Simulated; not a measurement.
# Manganese, dhcp under RPBE: from relaxation to bulk modulus, part 2 of 3

Aim: take manganese in the dhcp structure, relax it, solve it on a dense k-mesh, then scale the cell to 7 volumes from 88 to 112 % of the relaxed one and try a fit of the equation of state. The k-meshes are 14×14×4 for the relaxation; 19×19×5 for the dense run; 16×16×5 for the volumes.

DFT, RPBE, plane waves (420 eV) with PAW, scalar-relativistic. The steps go on from the part before.

### 4 Equation of state: 88 %

The input, input.yaml:

```yaml
crystal:
  lattice:
    - [2.4035812272, 0.0, 0.0]
    - [-1.2017906136, 2.0815624028, 0.0]
    - [0.0, 0.0, 7.8085043724]
  atoms:
    - { symbol: Mn, position: [1.0, 1.0, 1.0], spin: 0.929 }
    - { symbol: Mn, position: [1.0, 1.0, 0.5], spin: 0.929 }
    - { symbol: Mn, position: [0.3333333333, 0.6666666667, 0.25], spin: -0.848 }
    - { symbol: Mn, position: [0.6666666667, 0.3333333333, 0.75], spin: -0.848 }
hamiltonian:
  xc: rpbe
  pseudopotentials:
    kind: paw
    paw:
      Mn: "pseudopotentials/Mn.paw"
basis:
  ecutwfc: 420
  fft_grid_basis: typed
kpoints:
  mp_grid: { grid: [16, 16, 5], shift: [0, 0, 0] }
magnetization:
  spin_polarized: true
scf:
  occupations: { method: fermi_dirac, width: 0.05 }
  lower_state_search: "off"
output:
  stress: true
  write_density: true
  write_potential: true
  elf: true
  volumetric_format: npy
```

Launch:

```bash
> dft run input.yaml --threads 2 --pin off --max-ram 5120MiB --backend cpu --events-out ev --progress --plain --runs-dir out
```

Output:

```text
Warning: RAYON_NUM_THREADS=2 ignored (pool sized by the plan → 2); use --threads N
Engine: dft, aarch64-unknown-linux-gnu
Pseudopotentials: kind: paw
Pseudopotential: Mn, paw, valence charge 15, recommended cutoff 420 eV (normal), <dir>
Functional definition: RPBE
  parameter kappa = 0.804
  parameter beta = 0.06672455060314922
  exchange = rpbe_x(kappa = kappa, mu = beta*pi^2/3)
  correlation = pbe_c(beta = beta)
Crystal: 4 atoms, lattice volume = 39.068 Å³
Basis set: ecut = 420 eV, 741 PW (Γ)
Bands: 39, of which v1, the nominal top of the filled ones, is band 30 counted from 1 (29 counted from 0)
Symmetry: 24 space group operations
Space group: P63/mmc (ITA 194), of the structure as read, at distance tolerance 3.4e-5 Å
Magnetic group: BNS 194.263 (UNI 1493), of the structure as read, at distance tolerance 3.4e-5 Å
k-points: 90 of 1280
Non-local potential: Mn, projectors of the file, l = 0: 3, l = 1: 2, l = 2: 3, l = 3: 1
PAW form: soft (Blöchl's): semilocal exchange-correlation on the pseudo side does not see the compensation charge
PAW frozen core: Mn, regenerated for the run's functional, and the local potential with it (the file was generated under x = pbe(κ = 0.804, μ = 0.2195149727645171), c = pbe(β = 0.06672455060314922))
PAW one-centre angular grid: Mn, 590 points (default); XC on 64 Gauss nodes
Initial density: superposition of atomic densities (chi_scale 0.1, normalization cell)
Starting moments: Σ|m| = 3.554 μB on 4 of 4 sites
Initial wavefunctions: pseudopotential atomic-orbital guess
Functional: x = rpbe, c = pbe(β = 0.06672455060314922)
SCF iter   1: F=—  HF=-15614.159934 eV  |F-HF|=—  |Δ(HF+E_count)|=         —  Δρ=7.59e-2 (↑7.59e-2 ↓7.40e-2)  dr2=4.63e0  dr2_m=4.48e-1  M=0.069 μB ∫|m|=2.241 μB  β_m=0.30  ethr=3.10e-3  ⟨swp⟩=4.9  Hψ=22309  notcnv=0
preconditioner: auto → none  [metal: Δε(μ)=0.005 eV  Ē_g=4.967 eV  σ=0.050 eV  W_gap=0.03  n_scr=6 (ndim 8)  ℏωp=31.4 eV  f_vac=0.000  D(μ)=4.63/eV (n_scr^D=64)  sad-step TF]
SCF iter   2: F=—  HF=-15613.200296 eV  |F-HF|=—  |Δ(HF+E_count)|=   9.60e-1  Δρ=4.13e-2 (↑4.13e-2 ↓3.55e-2)  dr2=1.03e0  dr2_m=2.10e-1  M=0.040 μB ∫|m|=2.256 μB  β_m=0.30  ethr=3.10e-3  ⟨swp⟩=3.0  Hψ=12741  notcnv=0  defer=227
SCF iter   3: F=—  HF=-15613.046837 eV  |F-HF|=—  |Δ(HF+E_count)|=   1.53e-1  Δρ=5.23e-2 (↑2.17e-2 ↓5.23e-2)  dr2=2.61e0  dr2_m=1.03e-1  M=0.081 μB ∫|m|=2.246 μB  β_m=0.30  ethr=1.71e-3  ⟨swp⟩=2.7  Hψ=10886  notcnv=0  defer=228
SCF iter   4: F=—  HF=-15612.967925 eV  |F-HF|=—  |Δ(HF+E_count)|=   7.89e-2  Δρ=2.38e-2 (↑2.38e-2 ↓1.02e-2)  dr2=1.92e-1  dr2_m=7.16e-2  M=0.031 μB ∫|m|=2.177 μB  β_m=0.30  ethr=1.71e-3  ⟨swp⟩=2.1  Hψ=9516  notcnv=0  defer=205
SCF iter   5: F=—  HF=-15612.981107 eV  |F-HF|=—  |Δ(HF+E_count)|=   1.32e-2  Δρ=1.30e-2 (↑1.13e-2 ↓1.30e-2)  dr2=3.19e-3  dr2_m=5.20e-2  M=0.047 μB ∫|m|=2.107 μB  β_m=0.30  ethr=3.20e-4  ⟨swp⟩=3.0  Hψ=11922  notcnv=0  defer=199
SCF iter   6: F=—  HF=-15612.990936 eV  |F-HF|=—  |Δ(HF+E_count)|=   9.83e-3  Δρ=1.08e-2 (↑1.08e-2 ↓1.06e-2)  dr2=9.72e-4  dr2_m=4.07e-2  M=0.048 μB ∫|m|=2.038 μB  β_m=0.30  ethr=5.32e-6  ⟨swp⟩=2.2  Hψ=11321  notcnv=0  defer=199
SCF iter   7: F=—  HF=-15612.997713 eV  |F-HF|=—  |Δ(HF+E_count)|=   6.78e-3  Δρ=9.61e-3 (↑9.61e-3 ↓9.53e-3)  dr2=2.61e-4  dr2_m=3.27e-2  M=0.050 μB ∫|m|=1.971 μB  β_m=0.30  ethr=1.62e-6  ⟨swp⟩=2.0  Hψ=12903  notcnv=0  defer=199
SCF iter   8: F=—  HF=-15613.001556 eV  |F-HF|=—  |Δ(HF+E_count)|=   3.84e-3  Δρ=8.68e-3 (↑8.67e-3 ↓8.68e-3)  dr2=9.64e-6  dr2_m=2.69e-2  M=0.052 μB ∫|m|=1.908 μB  β_m=0.30  ethr=4.35e-7  ⟨swp⟩=2.0  Hψ=12103  notcnv=0  defer=199
SCF iter   9: F=—  HF=-15613.004320 eV  |F-HF|=—  |Δ(HF+E_count)|=   2.76e-3  Δρ=7.96e-3 (↑7.92e-3 ↓7.96e-3)  dr2=3.42e-5  dr2_m=2.25e-2  M=0.054 μB ∫|m|=1.848 μB  β_m=0.30  ethr=1.61e-8  ⟨swp⟩=2.8  Hψ=13060  notcnv=0  defer=199
SCF iter  10: F=—  HF=-15613.006677 eV  |F-HF|=—  |Δ(HF+E_count)|=   2.36e-3  Δρ=7.32e-3 (↑7.30e-3 ↓7.32e-3)  dr2=4.60e-6  dr2_m=1.91e-2  M=0.057 μB ∫|m|=1.792 μB  β_m=0.30  ethr=1.61e-8  ⟨swp⟩=2.9  Hψ=13271  notcnv=0  defer=199
SCF iter  11: F=—  HF=-15613.008622 eV  |F-HF|=—  |Δ(HF+E_count)|=   1.95e-3  Δρ=6.81e-3 (↑6.80e-3 ↓6.81e-3)  dr2=5.49e-6  dr2_m=1.66e-2  M=0.058 μB ∫|m|=1.738 μB  β_m=0.30  ethr=7.66e-9  ⟨swp⟩=3.0  Hψ=13479  notcnv=0  defer=199
SCF iter  12: F=—  HF=-15613.010304 eV  |F-HF|=—  |Δ(HF+E_count)|=   1.68e-3  Δρ=6.38e-3 (↑6.37e-3 ↓6.38e-3)  dr2=4.19e-6  dr2_m=1.45e-2  M=0.060 μB ∫|m|=1.686 μB  β_m=0.30  ethr=7.66e-9  ⟨swp⟩=3.0  Hψ=13411  notcnv=0  defer=199
SCF iter  13: F=—  HF=-15613.011793 eV  |F-HF|=—  |Δ(HF+E_count)|=   1.49e-3  Δρ=6.02e-3 (↑5.99e-3 ↓6.02e-3)  dr2=6.57e-6  dr2_m=1.29e-2  M=0.062 μB ∫|m|=1.637 μB  β_m=0.30  ethr=6.98e-9  ⟨swp⟩=3.0  Hψ=13455  notcnv=0  defer=199
SCF iter  14: F=—  HF=-15613.013134 eV  |F-HF|=—  |Δ(HF+E_count)|=   1.34e-3  Δρ=5.67e-3 (↑5.65e-3 ↓5.67e-3)  dr2=1.77e-6  dr2_m=1.15e-2  M=0.063 μB ∫|m|=1.590 μB  β_m=0.30  ethr=6.98e-9  ⟨swp⟩=3.0  Hψ=13562  notcnv=0  defer=199
SCF iter  15: F=—  HF=-15613.014356 eV  |F-HF|=—  |Δ(HF+E_count)|=   1.22e-3  Δρ=5.43e-3 (↑5.37e-3 ↓5.43e-3)  dr2=2.23e-5  dr2_m=1.04e-2  M=0.064 μB ∫|m|=1.544 μB  β_m=0.30  ethr=2.95e-9  ⟨swp⟩=3.0  Hψ=14191  notcnv=0  defer=199
Mixer restart at iter 15: flushing history
spin-set hold released at iteration 15 (site moments contracting): the magnetisation degrees of freedom join the quasi-Newton model from the next iteration; the mixer history was flushed
SCF iter  16: F=—  HF=-15613.015469 eV  |F-HF|=—  |Δ(HF+E_count)|=   1.11e-3  Δρ=5.28e-3 (↑5.28e-3 ↓4.99e-3)  dr2=4.96e-5  dr2_m=9.43e-3  M=0.065 μB ∫|m|=1.501 μB  β_m=0.19  ethr=2.95e-9  ⟨swp⟩=3.0  Hψ=14037  notcnv=0  defer=199
SCF iter  17: F=—  HF=-15613.024888 eV  |F-HF|=—  |Δ(HF+E_count)|=   9.42e-3  Δρ=1.34e-2 (↑4.43e-3 ↓1.34e-2)  dr2=1.62e-1  dr2_m=7.32e-3  M=0.076 μB ∫|m|=1.350 μB  β_m=0.04  ethr=2.95e-9  ⟨swp⟩=4.1  Hψ=20958  notcnv=0  defer=199  recentre
SCF iter  18: F=—  HF=-15613.017684 eV  |F-HF|=—  |Δ(HF+E_count)|=   7.20e-3  Δρ=4.72e-3 (↑4.72e-3 ↓4.57e-3)  dr2=1.94e-5  dr2_m=7.72e-3  M=0.066 μB ∫|m|=1.408 μB  β_m=0.04  ethr=2.95e-9  ⟨swp⟩=3.9  Hψ=20926  notcnv=0  defer=199
SCF iter  19: F=—  HF=-15613.021088 eV  |F-HF|=—  |Δ(HF+E_count)|=   3.40e-3  Δρ=3.79e-3 (↑3.79e-3 ↓3.77e-3)  dr2=4.58e-5  dr2_m=5.10e-3  M=0.069 μB ∫|m|=1.246 μB  β_m=0.12  ethr=2.95e-9  ⟨swp⟩=3.7  Hψ=18072  notcnv=0  defer=196
SCF iter  20: F=—  HF=-15613.025988 eV  |F-HF|=—  |Δ(HF+E_count)|=   4.90e-3  Δρ=2.28e-3 (↑2.28e-3 ↓1.96e-3)  dr2=1.28e-4  dr2_m=1.56e-3  M=0.081 μB ∫|m|=0.849 μB  β_m=0.39  ethr=2.95e-9  ⟨swp⟩=4.4  Hψ=22079  notcnv=0  defer=195
SCF iter  21: F=—  HF=-15613.030707 eV  |F-HF|=—  |Δ(HF+E_count)|=   4.72e-3  Δρ=1.72e-3 (↑1.72e-3 ↓9.68e-4)  dr2=5.06e-4  dr2_m=5.96e-4  M=0.063 μB ∫|m|=0.496 μB  β_m=0.42  ethr=2.95e-9  ⟨swp⟩=4.1  Hψ=21742  notcnv=0  defer=193
SCF iter  22: F=—  HF=-15613.032837 eV  |F-HF|=—  |Δ(HF+E_count)|=   2.13e-3  Δρ=1.11e-3 (↑7.23e-4 ↓1.11e-3)  dr2=1.15e-4  dr2_m=2.54e-4  M=0.039 μB ∫|m|=0.082 μB  β_m=0.71  ethr=2.95e-9  ⟨swp⟩=4.3  Hψ=22244  notcnv=0  defer=193
SCF iter  23: F=—  HF=-15613.032959 eV  |F-HF|=—  |Δ(HF+E_count)|=   1.23e-4  Δρ=7.63e-4 (↑7.63e-4 ↓6.45e-4)  dr2=1.78e-4  dr2_m=1.41e-4  M=0.026 μB ∫|m|=0.027 μB  β_m=0.85  ethr=2.95e-9  ⟨swp⟩=3.1  Hψ=17188  notcnv=0  defer=192
SCF iter  24: F=—  HF=-15613.033037 eV  |F-HF|=—  |Δ(HF+E_count)|=   7.76e-5  Δρ=2.73e-4 (↑2.73e-4 ↓2.06e-4)  dr2=2.78e-5  dr2_m=3.18e-6  M=0.003 μB ∫|m|=0.012 μB  β_m=0.93  ethr=2.95e-9  ⟨swp⟩=3.1  Hψ=15429  notcnv=0  defer=192
SCF iter  25: F=—  HF=-15613.033053 eV  |F-HF|=—  |Δ(HF+E_count)|=   1.63e-5  Δρ=5.38e-4 (↑5.38e-4 ↓5.14e-4)  dr2=4.76e-4  dr2_m=1.23e-6  M=0.003 μB ∫|m|=0.009 μB  β_m=0.65  ethr=2.95e-9  ⟨swp⟩=3.0  Hψ=13846  notcnv=0  defer=192  recentre
SCF iter  26: F=—  HF=-15613.033049 eV  |F-HF|=—  |Δ(HF+E_count)|=   3.97e-6  Δρ=4.64e-4 (↑4.51e-4 ↓4.64e-4)  dr2=4.30e-4  dr2_m=4.97e-7  M=0.002 μB ∫|m|=0.007 μB  β_m=0.43  ethr=2.95e-9  ⟨swp⟩=3.0  Hψ=13627  notcnv=0  defer=192
SCF iter  27: F=—  HF=-15613.033033 eV  |F-HF|=—  |Δ(HF+E_count)|=   1.60e-5  Δρ=3.90e-5 (↑3.84e-5 ↓3.90e-5)  dr2=1.10e-6  dr2_m=1.63e-7  M=0.001 μB ∫|m|=0.002 μB  β_m=0.64  ethr=2.95e-9  ⟨swp⟩=2.5  Hψ=12712  notcnv=0  defer=192
iter 28 did not close the SCF: its close was put off for a magnetic moment that had not settled (scf_convergence_deferred on its scf_iter line)
SCF iter  28: F=-15613.033033 eV  HF=-15613.033033 eV  |F-HF|=1.84e-8  |Δ(HF+E_count)|=   1.89e-8  Δρ=1.23e-5 (↑9.17e-6 ↓1.23e-5)  dr2=2.63e-8  dr2_m=3.88e-8  M=0.000 μB ∫|m|=0.002 μB  β_m=0.82  ethr=1.67e-10  ⟨swp⟩=10.7  Hψ=49147  notcnv=0
iter 29 did not close the SCF: its close was put off for a magnetic moment that had not settled (scf_convergence_deferred on its scf_iter line)
SCF iter  29: F=-15613.033033 eV  HF=-15613.033033 eV  |F-HF|=5.10e-9  |Δ(HF+E_count)|=   9.10e-8  Δρ=4.64e-6 (↑4.64e-6 ↓3.38e-6)  dr2=1.07e-8  dr2_m=3.63e-9  M=0.000 μB ∫|m|=0.000 μB  β_m=0.80  ethr=4.38e-11  ⟨swp⟩=6.0  Hψ=44500  notcnv=0
iter 30 did not close the SCF: its close was put off for a magnetic moment that had not settled (scf_convergence_deferred on its scf_iter line)
SCF iter  30: F=-15613.033033 eV  HF=-15613.033033 eV  |F-HF|=1.59e-8  |Δ(HF+E_count)|=   6.58e-9  Δρ=3.11e-6 (↑2.89e-6 ↓3.11e-6)  dr2=1.76e-8  dr2_m=3.09e-10  M=0.000 μB ∫|m|=0.000 μB  β_m=0.67  ethr=1.79e-11  ⟨swp⟩=6.1  Hψ=42801  notcnv=0
SCF iter  31: F=-15613.033033 eV  HF=-15613.033033 eV  |F-HF|=4.78e-10  |Δ(HF+E_count)|=   1.05e-9  Δρ=7.88e-7 (↑7.68e-7 ↓7.88e-7)  dr2=5.39e-10  dr2_m=3.22e-11  M=0.000 μB ∫|m|=0.000 μB  ethr=1.79e-11  ⟨swp⟩=5.7  Hψ=39446  notcnv=0
WARN: the starting moments were not kept: the SCF closed with an absolute magnetisation of 1.4e-5 μB, where they sum to 3.554 μB in size (4 sites). That is at most 0.1 of that sum. Measured as dr2_m measures the in/out step, that magnetisation stands 8.9e-11 eV from none, at or under the dr2_threshold of 1.0e-7 eV: it is no larger than a step whose dr2_m would equal this threshold. The system may hold no moment; this SCF shows only that its start led to no more than that. To try another start: raise the starting moments (crystal.atoms[].spin, magnetization.per_species, magnetization.initial_magnetization, or on a non-collinear deck that types none of these the spinor_matrix: blocks that start its atoms; where the total moment is fixed, keep their sum and leave initial_magnetization as it is; typed ones take the place of any that the run laid by itself, positive ones on a crystal's lanthanoids without a Hubbard term where scf.initial_density.shell_occupations: [] is typed) or, if the notice of its spin-set hold's release reads "site moments contracting" or "site moments show no strong build", lengthen the hold (scf.mixing.spin_hold: { on: { confirm: 4 } }). Each may lead to a state that holds a moment. A second SCF, from the converged charge density, with the starting moments and any scf.initial_density.shell_occupations laid on it anew, would have followed, and was not run: the deck does not ask for one (magnetization.retry_lost_moments is false, the default). To let it run, set magnetization.retry_lost_moments: true and run the deck again, where that key's refused combinations let it; where memory then withholds it, that run's warning says so.
SCF 1 converged in 31 iterations: F = -15613.033033 eV  dr2 = 5.39e-10
SCF converged after 31 iterations
Magnetization: 0.0000 μB (30.0000 up, 30.0000 down)
Absolute magnetization: 0.0000 μB (∫|ρ↑−ρ↓|, with the PAW one-centre terms)
Spin contamination: 0.0000 ħ² per cell (⟨S²⟩ above its minimum at these occupations)
Per-site moments (μB) at R_I (Å): [(4.911283380824996e-6, 0.9879810330276311), (4.9112833807752335e-6, 0.9879810330276309), (-4.804767480731227e-7, 0.9879810330276311), (-4.804767483641036e-7, 0.9879810330276309)]
Free energy (F): -15613.033033 eV
Harris-Foulkes:  -15613.033033 eV  (|F-HF|=4.78e-10)
Internal energy: -15612.997332 eV  (E = F + TS)
E sigma→0 (E₀):  -15613.015183 eV
Entropy (-TS):   -0.035702 eV (-8.925 meV/atom)
Fermi energy:    22.767994 eV
--- Per-component energies (eV) ---
  E_band       = -489.772271
  E_kinetic    = 1247.268228
  E_local      = -5837.973782  (includes V_loc(G=0)·N_el)
  E_nonlocal   = 940.514228
  E_hartree    = 2464.047417
  E_xc         = -468.631274
  E_vxc        = -600.390003  (∫ρ·V_xc dr)
  E_paw        = -5202.654862  (= ΣΔE_a)
  E_vpaw       = -1167.287271  (= ΣTr[D̂ρ^β])
  E_aug_tail   = -0.000041  (compensation charges beyond the density's cutoff)
  E_ewald      = -8755.368493
  E_core_change = -0.198751  (= ΣΔE_core)
  E_smearing   = -0.035702  (= −TS)
  E_closure    = -0.000000  (closes the sum)
  Σ components = -15613.033033   (vs F -15613.033033, Δ=0.00e0)
--- Stress (GPa, compression-positive) ---
       38.789496       0.000000      -0.000000
        0.000000      38.789496       0.000000
       -0.000000       0.000000      36.292865
  P = ⅓ Tr σ = 37.9573 GPa (379.573 kbar)
--- Band table (eV; the first three rows and the last of 180) ---
  k-point 0 ↑: bands = ["-56.6897", "-56.5860", "-56.5612", "-56.4558", "-25.8041", "-25.3281", "-25.2455", "-24.8783", "-24.8783", "-24.8139", "-24.8139", "-24.8063", "-24.8063", "-24.7505", "-24.7414", "-24.7414", "14.0500", "16.4667", "16.5000", "17.7601", "20.8732", "20.9418", "21.4133", "21.4133", "21.4417", "21.4417", "21.5504", "21.8822", "21.8822", "21.9638", "21.9638", "23.0742", "23.0742", "23.4823", "23.5895", "23.5895", "24.0887", "24.0887", "24.7271"]
  k-point 1 ↑: bands = ["-56.6841", "-56.6115", "-56.5355", "-56.4616", "-25.7793", "-25.4532", "-25.1185", "-24.8750", "-24.8750", "-24.8316", "-24.8316", "-24.7886", "-24.7886", "-24.7771", "-24.7447", "-24.7447", "14.1664", "15.7378", "17.1346", "17.7551", "20.9731", "21.0921", "21.4419", "21.4419", "21.4740", "21.4740", "21.4993", "21.8323", "21.8323", "21.9094", "21.9094", "23.1385", "23.1385", "23.1645", "23.5512", "23.5512", "24.1592", "24.1592", "24.6734"]
  k-point 2 ↑: bands = ["-56.6679", "-56.6427", "-56.5038", "-56.4782", "-25.7073", "-25.5948", "-24.9722", "-24.8654", "-24.8654", "-24.8538", "-24.8504", "-24.8504", "-24.7697", "-24.7697", "-24.7545", "-24.7545", "14.5078", "15.0485", "17.5436", "17.7123", "21.1638", "21.3583", "21.5142", "21.5142", "21.5417", "21.5417", "21.6194", "21.7454", "21.7454", "21.7911", "21.7911", "22.4151", "23.2860", "23.2860", "23.4412", "23.4412", "24.3322", "24.3322", "24.5272"]
  k-point 89 ↓: bands = ["-56.4224", "-56.4215", "-56.3938", "-56.3930", "-25.5575", "-25.5457", "-25.5096", "-25.4554", "-25.3660", "-25.3527", "-25.2914", "-25.2688", "-25.0467", "-25.0324", "-24.9936", "-24.9487", "18.9171", "18.9335", "19.4166", "19.4732", "19.6159", "19.6575", "19.6954", "19.7502", "20.9303", "21.0019", "21.0688", "21.0827", "22.6378", "22.6626", "23.3989", "23.4555", "24.4091", "24.5233", "24.7351", "24.7367", "29.6425", "29.8904", "31.4584"]
```

It took 32 s on 2 threads of Arm Neoverse V1, shared host; peak memory 0.45 GiB.

Density in a lattice plane of the grid's cell (edges 2.40 and 7.81 Å, at 0.000 of the third edge), which holds Mn. It is the smooth density of the valence electrons, not physical close to the nuclei.

Values in e/Å³, 12 rows by 6 columns:
```
 3.27  1.57  0.48  0.36  0.48  1.57
 0.39  0.40  0.46  0.54  0.46  0.40
 0.39  0.47  1.15  2.08  1.15  0.47
 0.39  0.40  0.46  0.54  0.46  0.40
 3.27  1.57  0.48  0.36  0.48  1.57
28.27 11.75  1.28  0.44  1.28 11.75
 3.27  1.57  0.48  0.36  0.48  1.57
 0.39  0.40  0.46  0.54  0.46  0.40
 0.39  0.47  1.15  2.08  1.15  0.47
 0.39  0.40  0.46  0.54  0.46  0.40
 3.27  1.57  0.48  0.36  0.48  1.57
28.27 11.75  1.28  0.44  1.28 11.75
```
Columns run along the first of these edges and rows up along the second, over one cell in 6 and 12 even steps from the bottom left corner. Atoms in the plane (fractional): Mn at (1.00, 0.00), Mn at (1.00, 0.50).

### 5 Equation of state: 92 %

Changes to input.yaml since step 4:

```diff
@@ -2,5 +2,5 @@
   lattice:
-    - [2.4035812272, 0.0, 0.0]
-    - [-1.2017906136, 2.0815624028, 0.0]
-    - [0.0, 0.0, 7.8085043724]
+    - [2.4394608636, 0.0, 0.0]
+    - [-1.2197304318, 2.1126350794, 0.0]
+    - [0.0, 0.0, 7.9250663985]
   atoms:
```

Launch:

```bash
> dft run input.yaml --threads 2 --pin off --max-ram 5120MiB --backend cpu --events-out ev --progress --plain --runs-dir out
```

Output, shortened:

```text
Warning: RAYON_NUM_THREADS=2 ignored (pool sized by the plan → 2); use --threads N
[...]
[... 3 set-up lines as earlier in the session ...]
[...]
Crystal: 4 atoms, lattice volume = 40.843 Å³
Basis set: ecut = 420 eV, 753 PW (Γ)
Bands: 39, of which v1, the nominal top of the filled ones, is band 30 counted from 1 (29 counted from 0)
[... 2 set-up lines as earlier in the session ...]
[...]
WARN: the starting moments were not kept: the SCF closed with an absolute magnetisation of 1.7e-4 μB, where they sum to 3.554 μB in size (4 sites). That is at most 0.1 of that sum. Measured as dr2_m measures the in/out step, that magnetisation stands 1.1e-8 eV from none, at or under the [...]
Spin contamination: 0.0000 ħ² per cell (⟨S²⟩ above its minimum at these occupations)
Per-site moments (μB) at R_I (Å): [(5.108580586622594e-5, 1.0027291929134972), (5.108580586592788e-5, 1.0027291929134972), (-3.480652908736105e-5, 1.0027291929134972), (-3.480652908723622e-5, 1.0027291929134972)]
Free energy (F): -15613.355117 eV
[...]
E sigma→0 (E₀):  -15613.336038 eV
Entropy (-TS):   -0.038158 eV (-9.540 meV/atom)
Fermi energy:    21.628850 eV
[...]
--- Stress (GPa, compression-positive) ---
       21.529560       0.000000       0.000000
        0.000000      21.529560      -0.000000
        0.000000      -0.000000      19.341325
  P = ⅓ Tr σ = 20.8001 GPa (208.001 kbar)
--- Band table (eV; the first three rows and the last of 180) ---
[...]
```

Wall time 42 s (2 threads of Arm Neoverse V1, shared host); peak memory 0.46 GiB.

### 6 Equation of state: 96 %

Changes to input.yaml since step 5:

```diff
@@ -2,5 +2,5 @@
   lattice:
-    - [2.4394608636, 0.0, 0.0]
-    - [-1.2197304318, 2.1126350794, 0.0]
-    - [0.0, 0.0, 7.9250663985]
+    - [2.4743150135, 0.0, 0.0]
+    - [-1.2371575067, 2.1428196587, 0.0]
+    - [0.0, 0.0, 8.0382969308]
   atoms:
@@ -28,5 +28 @@
   stress: true
-  write_density: true
-  write_potential: true
-  elf: true
-  volumetric_format: npy
```

Launch:

```bash
> dft run input.yaml --threads 2 --pin off --max-ram 5120MiB --backend cpu --events-out ev --progress --plain --runs-dir out
```

Output, shortened:

```text
Warning: RAYON_NUM_THREADS=2 ignored (pool sized by the plan → 2); use --threads N
[...]
[... 3 set-up lines as earlier in the session ...]
[...]
Crystal: 4 atoms, lattice volume = 42.619 Å³
Basis set: ecut = 420 eV, 813 PW (Γ)
Bands: 39, of which v1, the nominal top of the filled ones, is band 30 counted from 1 (29 counted from 0)
[... 1 set-up line as earlier in the session ...]
[...]
Per-site moments (μB) at R_I (Å): [(0.5754542801556771, 1.0170558312796603), (0.5754542801556772, 1.01705583127966), (-0.5014659006348758, 1.0170558312796603), (-0.501465900634876, 1.01705583127966)]
Free energy (F): -15613.511837 eV
[...]
E sigma→0 (E₀):  -15613.492131 eV
Entropy (-TS):   -0.039411 eV (-9.853 meV/atom)
Fermi energy:    20.595226 eV
[...]
--- Stress (GPa, compression-positive) ---
        9.321009       0.000000       0.000000
        0.000000       9.321009       0.000000
        0.000000       0.000000       7.847090
  P = ⅓ Tr σ = 8.8297 GPa (88.297 kbar)
```

It took 20 s on 2 threads of Arm Neoverse V1, shared host; peak memory 0.46 GiB.

[end of part 2 of 3]
